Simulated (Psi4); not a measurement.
# C2H3AlF2 (SMILES C=[CH][Al]([F])[F]): M06-L/def2-SVP

Aim: the vertical singlet–triplet gap of C2H3AlF2 at M06-L/def2-SVP, from 2 runs. Input form: a Python script.

Program for the calculation: Psi4 1.11.

2 further runs of the same task are left out: 2 set aside as unsound or not needed. Runs told in other sessions of the task aren't counted.

## 1. The system as given

C2H3AlF2 has 8 atoms, charge 0, and is taken as a singlet. As SMILES, `C=[CH][Al]([F])[F]`. The coordinates come from a PBE0-D4/def2-TZVP relaxation.

Bond lengths: C1–C2 1.335 Å, C2–Al3 1.916 Å, Al3–F4 1.642 Å, Al3–F5 1.643 Å, C1–H6 1.087 Å, C1–H7 1.088 Å, C2–H8 1.089 Å. Angles: C1–C2–Al3 120.5°, C2–Al3–F4 122.8°, C2–Al3–F5 119.7°, F4–Al3–F5 117.5°, C1–C2–H8 117.7°, Al3–C2–H8 121.8°, C2–C1–H6 122.1°, C2–C1–H7 122.3°, H6–C1–H7 115.6°.

## 2. Energy and gradient at M06-L/def2-SVP

Input file job.py:

```python
import psi4

psi4.set_memory('2200 MB')
psi4.set_num_threads(1)
psi4.set_output_file('run.log', False)

m = psi4.geometry("""
C
C 1 1.334804
Al 2 1.916009 1 120.53667
F 3 1.641763 2 122.79475 1 179.96774
F 3 1.643162 4 117.51078 2 -179.99822
H 1 1.087079 2 122.06927 3 0.01278
H 1 1.088006 6 115.58383 2 -179.98659
H 2 1.088532 1 117.65169 6 -179.99284
symmetry c1
no_reorient
no_com
""")

psi4.set_options({
    'reference': 'rks',
    'puream': True,
    'e_convergence': 1e-09,
    'd_convergence': 1e-08,
    'scf_type': 'pk',
    'dft_radial_points': 99,
    'dft_spherical_points': 590,
})

e, wfn = psi4.gradient("m06-l/def2-SVP", molecule=m, return_wfn=True)
print('gradient / Eh bohr^-1')
print(e.np.round(6))
print(f'energy = {wfn.energy():.10f} Eh')
for k, v in sorted(psi4.core.scalar_variables().items()):
    print(f'{k:45s} {v:18.10f}')
```

Command:

```
python job.py
```

run.log:

```text
[...]
  Running in c1 symmetry.
[...]
  Nuclear repulsion =  202.225459158216665
[...]
  Multiplicity = 1
[...]
  Nalpha       = 23
  Nbeta        = 23
[...]
    Number of basis functions: 89
[...]
   @RKS iter   1:  -519.55451958520803   -5.37749e-01   9.98367e-03 ADIIS/DIIS
[...]
   @RKS iter  13:  -519.92708989527034   -1.47793e-12   1.40201e-09 DIIS
[...]
    Orbital Energies [Eh]
    ---------------------
    Doubly Occupied:
       1A    -55.778291     2A    -24.463131     3A    -24.463098
       4A    -10.087300     5A    -10.062258     6A     -4.134973
       7A     -2.646931     8A     -2.641650     9A     -2.638497
      10A     -1.107464    11A     -1.100033    12A     -0.728675
      13A     -0.539453    14A     -0.443826    15A     -0.421862
      16A     -0.392987    17A     -0.384052    18A     -0.369317
      19A     -0.362925    20A     -0.354643    21A     -0.346036
      22A     -0.287414    23A     -0.276594
[...]
  @RKS Final Energy:  -519.92708989527034
   => Energetics <=
    Nuclear Repulsion Energy =            202.2254591582166654
    One-Electron Energy =               -1123.0964565548561040
    Two-Electron Energy =                 452.5966877356160580
    DFT Exchange-Correlation Energy =     -51.6527802342469400
    Empirical Dispersion Energy =           0.0000000000000000
    VV10 Nonlocal Energy =                  0.0000000000000000
    Total Energy =                       -519.9270898952703419
[...]
 Multipole Moments:
 ------------------------------------------------------------------------------------
     Multipole            Electronic (a.u.)      Nuclear  (a.u.)        Total (a.u.)
 ------------------------------------------------------------------------------------
 L = 1.  Multiply by 2.5417464519 to convert [e a0] to [Debye]
 Dipole X            :          0.0000958           -0.0000593            0.0000365
 Dipole Y            :         -6.2396059            6.9501113            0.7105055
 Dipole Z            :          6.1112801           -6.6322943           -0.5210142
 Magnitude           :                                                    0.8810640
[...]
  -Total Gradient:
     Atom            X                  Y                   Z
    ------   -----------------  -----------------  -----------------
       1        0.000017080296    -0.001120396016     0.000833627314
       2       -0.000005692511     0.007695831291    -0.006449680542
       3        0.000003708985    -0.008832081472     0.003858495766
       4       -0.000003862850     0.000648556531    -0.008974351061
       5        0.000001976956     0.007454744369     0.004745122507
       6       -0.000005185442     0.005053686775     0.004217228705
       7       -0.000004885323    -0.004656446105     0.004424362999
       8       -0.000002831491    -0.006044216889    -0.002711467937
[...]
```

Standard output:

```text
gradient / Eh bohr^-1
[[ 1.700e-05 -1.120e-03  8.340e-04]
 [-6.000e-06  7.696e-03 -6.450e-03]
 [ 4.000e-06 -8.832e-03  3.858e-03]
 [-4.000e-06  6.490e-04 -8.974e-03]
 [ 2.000e-06  7.455e-03  4.745e-03]
 [-5.000e-06  5.054e-03  4.217e-03]
 [-5.000e-06 -4.656e-03  4.424e-03]
 [-3.000e-06 -6.044e-03 -2.711e-03]]
energy = -519.9270898953 Eh
CURRENT ENERGY                                   -519.9270898953
CURRENT REFERENCE ENERGY                         -519.9270898953
DD SOLVATION ENERGY                                 0.0000000000
DFT FUNCTIONAL TOTAL ENERGY                      -519.9270898953
DFT TOTAL ENERGY                                 -519.9270898953
DFT VV10 ENERGY                                     0.0000000000
DFT XC ENERGY                                     -51.6527802342
GRID ELECTRONS ALPHA                               22.9999988385
GRID ELECTRONS BETA                                22.9999988385
GRID ELECTRONS TOTAL                               45.9999976771
NUCLEAR REPULSION ENERGY                          202.2254591582
ONE-ELECTRON ENERGY                             -1123.0964565549
PCM POLARIZATION ENERGY                             0.0000000000
PE ENERGY                                           0.0000000000
SCF ITERATION ENERGY                             -519.9270898953
SCF ITERATIONS                                     13.0000000000
SCF TOTAL ENERGY                                 -519.9270898953
TWO-ELECTRON ENERGY                               452.5966877356
XC GRID RADIAL POINTS                              99.0000000000
XC GRID SPHERICAL POINTS                          590.0000000000
XC GRID TOTAL POINTS                           445572.0000000000
```

It took 38 s on 1 thread of Intel Xeon Platinum 8488C (Sapphire Rapids), shared host; peak memory 1.4 GiB.

## 3. The triplet at the same level

Input file c2h3alf2.xyz:

```xyz
8
C2H3AlF2
C      0.445300     0.001300     1.323800
C     -0.228200    -0.569400     0.322600
Al    -0.280600     0.251400    -1.407900
F     -1.090500    -0.401900    -2.677800
F      0.509600     1.669800    -1.660300
H      0.981300     0.938700     1.198400
H      0.494600    -0.438800     2.317600
H     -0.739400    -1.508200     0.528100
```

Input file run.py:

```python
import psi4

psi4.set_memory(2200000000)
psi4.set_num_threads(1)
psi4.core.set_output_file('psi4.out', False)

with open('c2h3alf2.xyz') as f:
    atoms = ''.join(f.readlines()[2:])
mol = psi4.geometry('0 3\n' + atoms + 'symmetry c1\nno_reorient\nno_com')

psi4.set_options({
    'basis': 'def2-SVP',
    'reference': 'uks',
    'puream': True,
    'e_convergence': 1e-09,
    'd_convergence': 1e-08,
    'scf_type': 'pk',
    'dft_radial_points': 99,
    'dft_spherical_points': 590,
    'maxiter': 100,
})

result, w = psi4.gradient("m06-l", return_wfn=True)
psi4.oeprop(w, "DIPOLE", "QUADRUPOLE", "WIBERG_LOWDIN_INDICES")
print('gradient / Eh bohr^-1')
print(result.np.round(6))
print(f'energy = {w.energy():.10f} Eh')
```

Command:

```
python run.py
```

psi4.out:

```text
[...]
  Running in c1 symmetry.
[...]
  Nuclear repulsion =  202.225490550391129
[...]
  Multiplicity = 3
[...]
  Nalpha       = 24
  Nbeta        = 22
[...]
    Number of basis functions: 89
[...]
   @UKS iter   1:  -519.31269226165432   -2.95921e-01   1.02459e-02 DIIS/ADIIS
[...]
   @UKS iter  16:  -519.77565755030048   -1.93268e-12   3.99390e-09 DIIS
[...]
   @S^2 Observed:                2.011569123E+00
[...]
  @UKS Final Energy:  -519.77565755030048
   => Energetics <=
    Nuclear Repulsion Energy =            202.2254905503911289
    One-Electron Energy =               -1122.8928835754538795
    Two-Electron Energy =                 452.6073945018729319
    DFT Exchange-Correlation Energy =     -51.7156590271106680
    Empirical Dispersion Energy =           0.0000000000000000
    VV10 Nonlocal Energy =                  0.0000000000000000
    Total Energy =                       -519.7756575503004797
  UHF NO Occupations:
  HONO-2 :   22  A 1.9972493
  HONO-1 :   23  A 1.0000000
[...]
  -Total Gradient:
     Atom            X                  Y                   Z
    ------   -----------------  -----------------  -----------------
       1       -0.086880236008    -0.068926091290    -0.138117436316
       2        0.083219501214     0.060491039324     0.142879701581
       3        0.005459263603     0.012600652718    -0.007116758347
       4        0.005279069839     0.004011481769     0.008741554422
       5       -0.005502122708    -0.008844673888    -0.000202186112
       6       -0.003240963659    -0.004192509412    -0.002072372704
       7       -0.002046996879    -0.000474948943    -0.005447179067
       8        0.003692158565     0.005242314858     0.001447453044
[...]
 Multipole Moments:
 ------------------------------------------------------------------------------------
     Multipole            Electronic (a.u.)      Nuclear  (a.u.)        Total (a.u.)
 ------------------------------------------------------------------------------------
 L = 1.  Multiply by 2.5417464519 to convert [e a0] to [Debye]
 Dipole X            :         12.9826910          -12.9196796            0.0630115
 Dipole Y            :        -19.7980296           19.3931254           -0.4049043
 Dipole Z            :         83.0267539          -82.0577665            0.9689874
 Magnitude           :                                                    1.0520715
 L = 2.  Multiply by 1.3450342976 to convert [e a0^2] to [Debye ang]
 Quadrupole XX       :        -86.7224520           61.8508770          -24.8715751
 Quadrupole XY       :        -49.5082233           47.4527954           -2.0554279
[...]
```

The script printed:

```text
gradient / Eh bohr^-1
[[-0.08688  -0.068926 -0.138117]
 [ 0.08322   0.060491  0.14288 ]
 [ 0.005459  0.012601 -0.007117]
 [ 0.005279  0.004011  0.008742]
 [-0.005502 -0.008845 -0.000202]
 [-0.003241 -0.004193 -0.002072]
 [-0.002047 -0.000475 -0.005447]
 [ 0.003692  0.005242  0.001447]]
energy = -519.7756575503 Eh
```

It took 60 s on 1 thread of Intel Xeon Platinum 8488C (Sapphire Rapids), shared host; peak memory 1.4 GiB.

## 4. Results

Level: M06-L/def2-SVP.

| quantity | value |
| --- | --- |
| singlet: total energy | -519.92709 Eh |
| singlet: dipole moment | 2.24 D |
| singlet: HOMO energy | -7.53 eV |
| singlet: LUMO energy | -1.87 eV |
| singlet: HOMO–LUMO gap | 5.66 eV |
| singlet: largest force on an atom | 0.516 eV/Å |
| triplet: total energy | -519.77566 Eh |
| triplet: dipole moment | 2.67 D |
| triplet: HOMO energy (highest over α and β) | -3.40 eV |
| triplet: ⟨S²⟩ | 2.012 |
| triplet: largest force on an atom | 9.108 eV/Å |
| vertical energy of the triplet above the singlet | 4.121 eV |

In words: At this shape the triplet lies 4.12 eV (398 kJ/mol) above the singlet. The largest force (singlet) is 0.52 eV/Å: the shape isn't a stationary point for this species at this level.
